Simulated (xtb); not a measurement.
# C3H8BO− (SMILES [BH3-]C1COC1): GFN2-xTB

What is the vertical singlet–triplet gap of C3H8BO− at GFN2-xTB? 

Program for the calculation: xtb 6.7.1.

3 further runs of the same task are left out: 3 set aside as unsound or not needed.

## (1) The molecule

C3H8BO−: 13 atoms, total charge -1, spin state singlet. As SMILES, `[BH3-]C1COC1`. Geometry: relaxed at GFN2-xTB.

Bond lengths: B1–C2 1.647 Å, C2–C3 1.534 Å, C3–O4 1.435 Å, C2–C5 1.534 Å, O4–C5 1.435 Å, B1–H6 1.222 Å, B1–H7 1.220 Å, B1–H8 1.222 Å, C2–H9 1.096 Å, C3–H10 1.100 Å, C3–H11 1.096 Å, C5–H12 1.100 Å, C5–H13 1.096 Å. Some angles: B1–C2–C3 119.1°, B1–C2–C5 119.1°, C3–C2–C5 84.1°, C2–C3–O4 92.0°, C3–O4–C5 91.4°, C2–C5–O4 92.0°, B1–C2–H9 111.3°, C3–C2–H9 110.3°, C5–C2–H9 110.3°, C2–B1–H6 108.7°.

## (2) Energy and gradient at GFN2-xTB

The input, start.xyz:

```xyz
13

B     -0.99096000    -0.34773000     1.22050000
C      0.19763000     0.31933000     0.29517000
C      1.17131000    -0.60425000    -0.44855000
O      0.88256000     0.02289000    -1.70695000
C     -0.14846000     0.82451000    -1.11178000
H     -1.76381000     0.53454000     1.56242000
H     -1.59216000    -1.20130000     0.58941000
H     -0.48042000    -0.85295000     2.20897000
H      0.75004000     1.08689000     0.84949000
H      2.24150000    -0.53604000    -0.20248000
H      0.87450000    -1.65927000    -0.45764000
H     -0.00263000     1.89297000    -1.32953000
H     -1.13909000     0.52043000    -1.46902000
```

Command:

```bash
$ xtb start.xyz -c -1 -u 0 --grad --gfn2 | tee run.log
```

Standard output:

```text
* xtb version 6.7.1
[...]
          :  # basis functions                  28          :
[...]
          :  # electrons                        30          :
[...]
          :  Hamiltonian                  GFN2-xTB          :
[...]
          :  net charge                         -1          :
          :  unpaired electrons                  0          :
[...]
   *** convergence criteria satisfied after 12 iterations ***
[...]
         ::                     SUMMARY                     ::
         :::::::::::::::::::::::::::::::::::::::::::::::::::::
         :: total energy             -15.972052344501 Eh    ::
         :: gradient norm              0.000558079846 Eh/a0 ::
         :: HOMO-LUMO gap              9.210078254069 eV    ::
         ::.................................................::
         :: SCC energy               -16.119704841104 Eh    ::
         :: -> isotropic ES            0.163953521098 Eh    ::
         :: -> anisotropic ES          0.016523253225 Eh    ::
         :: -> anisotropic XC          0.002346442391 Eh    ::
         :: -> dispersion             -0.009780508955 Eh    ::
         :: repulsion energy           0.147652496602 Eh    ::
         :: add. restraining           0.000000000000 Eh    ::
         :: total charge              -1.000000000000 e     ::
         :::::::::::::::::::::::::::::::::::::::::::::::::::::
[...]
        15        2.0000           -0.1731961              -4.7129 (HOMO)
        16                          0.1652680               4.4972 (LUMO)
[...]
     #   Z          covCN         q      C6AA      α(0)
     1   5 B        3.629     0.185    19.153     7.143
     2   6 C        3.796    -0.110    22.614     6.771
     3   6 C        4.046     0.100    18.855     6.168
     4   8 O        1.732    -0.385    20.535     6.119
     5   6 C        4.046     0.100    18.855     6.168
     6   1 H        0.914    -0.265    17.303     6.506
     7   1 H        0.915    -0.264    17.200     6.487
     8   1 H        0.914    -0.265    17.335     6.512
     9   1 H        0.924    -0.036     3.776     3.039
    10   1 H        0.923    -0.028     3.592     2.964
    11   1 H        0.924    -0.002     3.089     2.748
    12   1 H        0.923    -0.028     3.593     2.964
    13   1 H        0.924    -0.002     3.090     2.749
[...]
     #   Z sym  total        # sym  WBO       # sym  WBO       # sym  WBO
 ---------------------------------------------------------------------------
     1   5 B    3.623 --     7 H    0.918     6 H    0.915     8 H    0.915
                             2 C    0.855
     2   6 C    3.831 --     3 C    0.988     5 C    0.988     9 H    0.979
                             1 B    0.855
     3   6 C    3.933 --     2 C    0.988    11 H    0.975    10 H    0.974
                             4 O    0.967
     4   8 O    1.997 --     5 C    0.968     3 C    0.967
     5   6 C    3.933 --     2 C    0.988    13 H    0.975    12 H    0.974
                             4 O    0.968
     6   1 H    0.930 --     1 B    0.915
     7   1 H    0.930 --     1 B    0.918
     8   1 H    0.930 --     1 B    0.915
     9   1 H    0.999 --     2 C    0.979
[...]
molecular dipole:
                 x           y           z       tot (Debye)
 q only:        0.914       0.453      -0.844
   full:        1.178       0.593      -1.066       4.310
molecular quadrupole (traceless):
[...]
          | TOTAL ENERGY              -15.972052344501 Eh   |
          | GRADIENT NORM               0.000558079846 Eh/α |
          | HOMO-LUMO GAP               9.210078254069 eV   |
           -------------------------------------------------
[...]
```

Standard error:

```text
normal termination of xtb
```

It took 0.046 s on 1 thread of Intel Xeon Platinum 8259CL at 2.50GHz (Skylake/Cascade Lake), shared host.

## (3) The triplet, same level

The input, .CHRG:

```
-1
```

The input, .UHF:

```
2
```

The input, struc.tmol:

```
$coord
     -1.872643000459     -0.657114465316      2.306410735106  b
      0.373466574010      0.603446243377      0.557790460206  c
      2.213455107035     -1.141867010805     -0.847636653201  c
      1.667796688550      0.043255830993     -3.225668008430  o
     -0.280548740462      1.558098087015     -2.100959710836  c
     -3.333117835876      1.010134202657      2.952545891638  h
     -3.008746346584     -2.270127993513      1.113823475116  h
     -0.907862224793     -1.611841898000      4.174348317515  h
      1.417370182514      2.053924427595      1.605303445608  h
      4.235821108349     -1.012968791844     -0.382631745714  h
      1.652565495985     -3.135565866808     -0.864814263674  h
     -0.004969979708      3.577194862133     -2.512447574474  h
     -2.152568131300      0.983470167039     -2.776045471598  h
$end
```

Command:

```bash
$ xtb --grad -- struc.tmol > xtb.out 2> xtb.err
```

Standard output:

```text
* xtb version 6.7.1
[...]
          :  # basis functions                  28          :
[...]
          :  # electrons                        30          :
[...]
          :  Hamiltonian                  GFN2-xTB          :
[...]
          :  net charge                         -1          :
          :  unpaired electrons                  2          :
[...]
   *** convergence criteria satisfied after 14 iterations ***
[...]
         ::                     SUMMARY                     ::
         :::::::::::::::::::::::::::::::::::::::::::::::::::::
         :: total energy             -15.604253649587 Eh    ::
         :: gradient norm              0.399847538890 Eh/a0 ::
         :: HOMO-LUMO gap              0.709941398767 eV    ::
         ::.................................................::
         :: SCC energy               -15.751906146186 Eh    ::
         :: -> isotropic ES            0.160076267671 Eh    ::
         :: -> anisotropic ES          0.013862573446 Eh    ::
         :: -> anisotropic XC          0.004582239847 Eh    ::
         :: -> dispersion             -0.009064131140 Eh    ::
         :: repulsion energy           0.147652496598 Eh    ::
         :: add. restraining           0.000000000000 Eh    ::
         :: total charge              -1.000000000000 e     ::
         :::::::::::::::::::::::::::::::::::::::::::::::::::::
[...]
        16        1.0000            0.2005641               5.4576 (HOMO)
        17        0.0000            0.2266539               6.1676 (LUMO)
[...]
     #   Z          covCN         q      C6AA      α(0)
     1   5 b        3.629     0.217    18.672     7.052
     2   6 c        3.796    -0.084    22.110     6.696
     3   6 c        4.046     0.039    19.848     6.328
     4   8 o        1.732    -0.457    21.951     6.326
     5   6 c        4.046     0.039    19.845     6.328
     6   1 h        0.914    -0.220    12.455     5.520
     7   1 h        0.915    -0.227    13.064     5.653
     8   1 h        0.914    -0.220    12.454     5.520
     9   1 h        0.924    -0.021     3.459     2.908
    10   1 h        0.923    -0.029     3.623     2.977
    11   1 h        0.924    -0.004     3.125     2.764
    12   1 h        0.923    -0.029     3.620     2.975
    13   1 h        0.924    -0.004     3.125     2.764
[...]
     #   Z sym  total        # sym  WBO       # sym  WBO       # sym  WBO
 ---------------------------------------------------------------------------
     1   5 b    3.516 --     7 h    0.932     6 h    0.904     8 h    0.904
                             2 c    0.618
     2   6 c    3.806 --     9 h    0.963     3 c    0.947     5 c    0.945
                             1 b    0.618     4 o    0.217
     3   6 c    3.857 --     2 c    0.947    11 h    0.935    10 h    0.933
                             4 o    0.823     5 c    0.172
     4   8 o    2.024 --     5 c    0.825     3 c    0.823     2 c    0.217
     5   6 c    3.857 --     2 c    0.945    13 h    0.935    12 h    0.933
                             4 o    0.825     3 c    0.172
     6   1 h    0.951 --     1 b    0.904
     7   1 h    0.949 --     1 b    0.932
     8   1 h    0.951 --     1 b    0.904
     9   1 h    0.999 --     2 c    0.963
[...]
molecular dipole:
                 x           y           z       tot (Debye)
 q only:        0.336       0.339       0.057
   full:        0.473       0.472       0.075       1.708
molecular quadrupole (traceless):
[...]
          | TOTAL ENERGY              -15.604253649587 Eh   |
          | GRADIENT NORM               0.399847538890 Eh/α |
          | HOMO-LUMO GAP               0.709941398767 eV   |
           -------------------------------------------------
[...]
```

Standard error:

```text
normal termination of xtb
```

Wall time 0.043 s (1 thread of Intel Xeon Platinum 8259CL at 2.50GHz (Skylake/Cascade Lake), shared host).

## (4) Results

At GFN2-xTB:

```
                                        quantity          value
                           singlet: total energy   -15.97205 Eh
                            singlet: HOMO energy       -4.71 eV
                            singlet: LUMO energy        4.50 eV
                          singlet: HOMO–LUMO gap        9.21 eV
                      singlet: dispersion energy  -25.68 kJ/mol
               singlet: largest force on an atom     0.014 eV/Å
         singlet: mean polarisability (D4 model)     66.3 bohr³
                           triplet: total energy   -15.60425 Eh
            triplet: HOMO energy (partly filled)        5.46 eV
                            triplet: LUMO energy        6.17 eV
                      triplet: dispersion energy  -23.80 kJ/mol
               triplet: largest force on an atom    13.615 eV/Å
         triplet: mean polarisability (D4 model)     63.8 bohr³
vertical energy of the triplet above the singlet      10.008 eV
```

The method runs without spin polarisation, so open shells lack the exchange term that lowers high spin: such gaps come out too high and can have the wrong sign. At this shape the triplet lies 10.01 eV (231 kcal/mol) above the singlet. For an anion a state so high probably lies above electron detachment. Mulliken charges (singlet) run from -0.38 on O4 to +0.18 on B1. The HOMO (triplet) lies at positive energy, 5.46 eV: the electron is unbound at this level or held by a compact basis; values depend on the basis.
